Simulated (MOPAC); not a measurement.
# C3H8Zn (SMILES C[CH](C)[ZnH]) at PM6-ORG

What is the vertical ionisation energy of C3H8Zn at PM6-ORG? 

The calculation is run with MOPAC 23.2.5.

11 further runs of the same task are left out: 11 set aside as unsound or not needed.

## (1) Starting point

C3H8Zn: 12 atoms, total charge 0, spin state singlet. SMILES: `C[CH](C)[ZnH]`. Geometry: optimised at PM6-ORG.

Bond lengths: C1–C2 1.535 Å, C2–C3 1.535 Å, C2–Zn4 1.966 Å, C1–H5 1.096 Å, C1–H6 1.096 Å, C1–H7 1.097 Å, C2–H8 1.113 Å, C3–H9 1.096 Å, C3–H10 1.096 Å, C3–H11 1.097 Å, Zn4–H12 1.737 Å. Some angles: C1–C2–C3 109.6°, C1–C2–Zn4 112.9°, C3–C2–Zn4 112.9°, C1–C2–H8 107.3°, C3–C2–H8 107.3°, Zn4–C2–H8 106.5°, C2–C1–H5 112.1°, C2–C1–H6 112.6°, C2–C1–H7 111.5°, C2–C3–H9 112.6°.

## (2) The harmonic vibrations at PM6-ORG

Input file calc.mop:

```
PM6-ORG SINGLET THERMO CHARGE=0 FORCE AUX(PRECISION=9) THREADS=1
C3H8Zn frequencies

C     -0.104224 1     0.807578 1    -1.115362 1
C      0.067571 1    -0.392611 1    -0.173987 1
C      0.996189 1    -0.008990 1     0.986475 1
Zn    -1.646604 1    -1.138048 1     0.433874 1
H     -0.695490 1     0.554737 1    -2.002309 1
H     -0.585262 1     1.662531 1    -0.625785 1
H      0.863126 1     1.168590 1    -1.486911 1
H      0.575733 1    -1.196697 1    -0.752476 1
H      0.584620 1     0.794644 1     1.608425 1
H      1.211677 1    -0.860594 1     1.641112 1
H      1.967559 1     0.348904 1     0.622439 1
H     -3.171051 1    -1.755386 1     0.991908 1
```

The run is started by

```bash
mopac calc.mop
```

calc.out (excerpt; [...] marks lines left out):

```text
MOPAC v23.2.5
PM6-ORG CALCULATION RESULTS
[...]
           Empirical Formula: C3 H8 Zn  =    12 atoms
      MOLECULAR POINT GROUP   :   Cs
[...]
 DIPOLE           X         Y         Z       TOTAL
 POINT-CHG.     0.967    -1.372     1.452     2.220
 HYBRID        -0.384     0.545    -0.823     1.059
 SUM            0.584    -0.827     0.629     1.192
          GRADIENT NORM =   0.01834
[...]
          ZERO POINT ENERGY      56.963 KCAL/MOL
[...]
 FREQUENCY           175.10         C  3 -- H 11         +15.3% (200.7%)      1.8%
[...]
 FREQUENCY           185.70         C  3 -- H  9         +11.0% (211.2%)      0.3%
[...]
 FREQUENCY          2837.11         C  3 -- H 11         +30.8% ( 56.3%)     99.2%
[...]
 FREQUENCY          2847.28         C  3 -- H 10         +26.3% ( 52.0%)     98.0%
[...]
 FREQUENCY          2847.63         C  1 -- H  6         +25.2% ( 50.9%)     97.0%
[...]
 FREQUENCY          2878.24         C  2 -- H  8         +90.9% ( 96.2%)    100.0%
[...]
   TEMP. (K)   PARTITION FUNCTION   H.O.F.    ENTHALPY  HEAT CAPACITY ENTROPY
                                   KCAL/MOL   CAL/MOLE    CAL/K/MOL  CAL/K/MOL
 298.00  VIB.     0.1705D+02                  2528.6072    17.6163    14.1217
         ROT.     0.1208D+06                   888.2803     2.9808    26.2354
         INT.     0.2061D+07                  3416.8875    20.5971    40.3571
         TRA.     0.1107D+28                  1480.4672     4.9680    39.9856
         TOT.                       26.341    4897.3547    25.5651    80.3427
 200.00  VIB.     0.4309D+01                  1077.2290    12.0745     8.2890
         ROT.     0.6644D+05                   596.1613     2.9808    25.0467
[...]
           FORCE CONSTANT IN CARTESIAN COORDINATES (Millidynes/A)
    ATOM   CHEMICAL       X               Y               Z
   NUMBER   SYMBOL  FORCE CONSTANT  FORCE CONSTANT  FORCE CONSTANT
      1       C        7.340238        7.525497        7.300025
      2       C        6.213320        5.948603        5.161333
      3       C        7.598390        7.267344        7.300026
      4      Zn        1.090921        1.835112        3.232255
      5       H        1.306282        3.547689        0.437437
      6       H        1.355038        1.078452        2.889285
      7       H        1.291830        1.367258        2.625479
      8       H        1.027433        1.326626        3.572813
      9       H        0.692249        1.741237        2.889289
     10       H        4.190870        0.663104        0.437434
[...]
 * JOB ENDED NORMALLY *
[...]
```

It took 0.18 s on 1 thread of Arm Neoverse N1, shared host.

## (3) The doublet cation: the energy at PM6-ORG

Input file job.mop:

```
PM6-ORG UHF DISP 1SCF CHARGE=1 THREADS=1 AUX(PRECISION=6)
energy of C3H8Zn

C     -0.104224 +1     0.807578 +1    -1.115362 +1
C      0.067571 +1    -0.392611 +1    -0.173987 +1
C      0.996189 +1    -0.008990 +1     0.986475 +1
Zn    -1.646604 +1    -1.138048 +1     0.433874 +1
H     -0.695490 +1     0.554737 +1    -2.002309 +1
H     -0.585262 +1     1.662531 +1    -0.625785 +1
H      0.863126 +1     1.168590 +1    -1.486911 +1
H      0.575733 +1    -1.196697 +1    -0.752476 +1
H      0.584620 +1     0.794644 +1     1.608425 +1
H      1.211677 +1    -0.860594 +1     1.641112 +1
H      1.967559 +1     0.348904 +1     0.622439 +1
H     -3.171051 +1    -1.755386 +1     0.991908 +1
```

The run is started by

```bash
mopac job.mop
```

job.out (excerpt; [...] marks lines left out):

```text
MOPAC v23.2.5
PM6-ORG CALCULATION RESULTS
[...]
           Empirical Formula: C3 H8 Zn  =    12 atoms
      MOLECULAR POINT GROUP   :   Cs
[...]
     SCF FIELD WAS ACHIEVED
[...]
                              SUM =        201.20311 KCAL/MOL = FINAL HEAT OF FORMATION
          TOTAL ENERGY            =       -497.39518 EV
          ELECTRONIC ENERGY       =      -1826.86663 EV
          CORE-CORE REPULSION     =       1329.47146 EV
          COSMO AREA              =        118.00 SQUARE ANGSTROMS
          COSMO VOLUME            =         98.36 CUBIC ANGSTROMS
          IONIZATION POTENTIAL    =         15.873516 EV
          ALPHA SOMO LUMO (EV)    =        -15.874 -5.553
          BETA  SOMO LUMO (EV)    =        -16.958 -7.112
          NO. OF ALPHA ELECTRONS  =         11
          NO. OF BETA  ELECTRONS  =         10
          MOLECULAR WEIGHT        =        109.4762         POINT GROUP:  Cs
[...]
              NET ATOMIC CHARGES AND DIPOLE CONTRIBUTIONS
  ATOM NO.   TYPE          CHARGE      No. of ELECS.   s-Pop       p-Pop
    1          C          -0.183175        4.1832     0.98644     3.19673
    2          C           0.048988        3.9510     1.03911     2.91190
    3          C          -0.183166        4.1832     0.98645     3.19672
    4         Zn           0.490777        1.5092     1.14048     0.36875
    5          H           0.080889        0.9191     0.91911
    6          H           0.086005        0.9140     0.91400
    7          H           0.115391        0.8846     0.88461
    8          H           0.102397        0.8976     0.89760
    9          H           0.086003        0.9140     0.91400
   10          H           0.080887        0.9191     0.91911
   11          H           0.115393        0.8846     0.88461
   12          H           0.159610        0.8404     0.84039
 DIPOLE           X         Y         Z       TOTAL
 POINT-CHG.    -0.845    -0.656     0.187     1.086
 HYBRID         0.955     0.310    -0.379     1.073
 SUM            0.110    -0.346    -0.192     0.411
[...]
                    (S**2)  =    0.774020
[...]
 * JOB ENDED NORMALLY *
[...]
```

It took 0.04 s on 1 thread of Arm Neoverse N1, shared host.

## (4) Summary of results

Level: PM6-ORG.

| quantity | value |
| --- | --- |
| run 2, PM6-ORG: heat of formation | 26.3 kcal/mol |
| run 2, PM6-ORG: lowest harmonic wavenumber | 175 cm⁻¹ |
| run 2, PM6-ORG: highest harmonic wavenumber | 2878 cm⁻¹ |
| run 2, PM6-ORG: zero-point energy | 238.3 kJ/mol |
| doublet cation: total energy | -18.27894 Eh |
| doublet cation: HOMO energy (over α and β) | -15.87 eV |
| doublet cation: LUMO energy (over α and β) | -7.11 eV |
| doublet cation: dispersion energy | -100.46 kJ/mol |
| doublet cation: heat of formation | 201.2 kcal/mol |
| doublet cation: ⟨S²⟩ | 0.774 |
| vertical ionisation energy (to the doublet cation) | 7.583 eV |

**Reading.** The vertical ionisation energy comes to 7.58 eV (175 kcal/mol). All 30 modes (run 2, PM6-ORG) are real, so the shape is a minimum at this level.
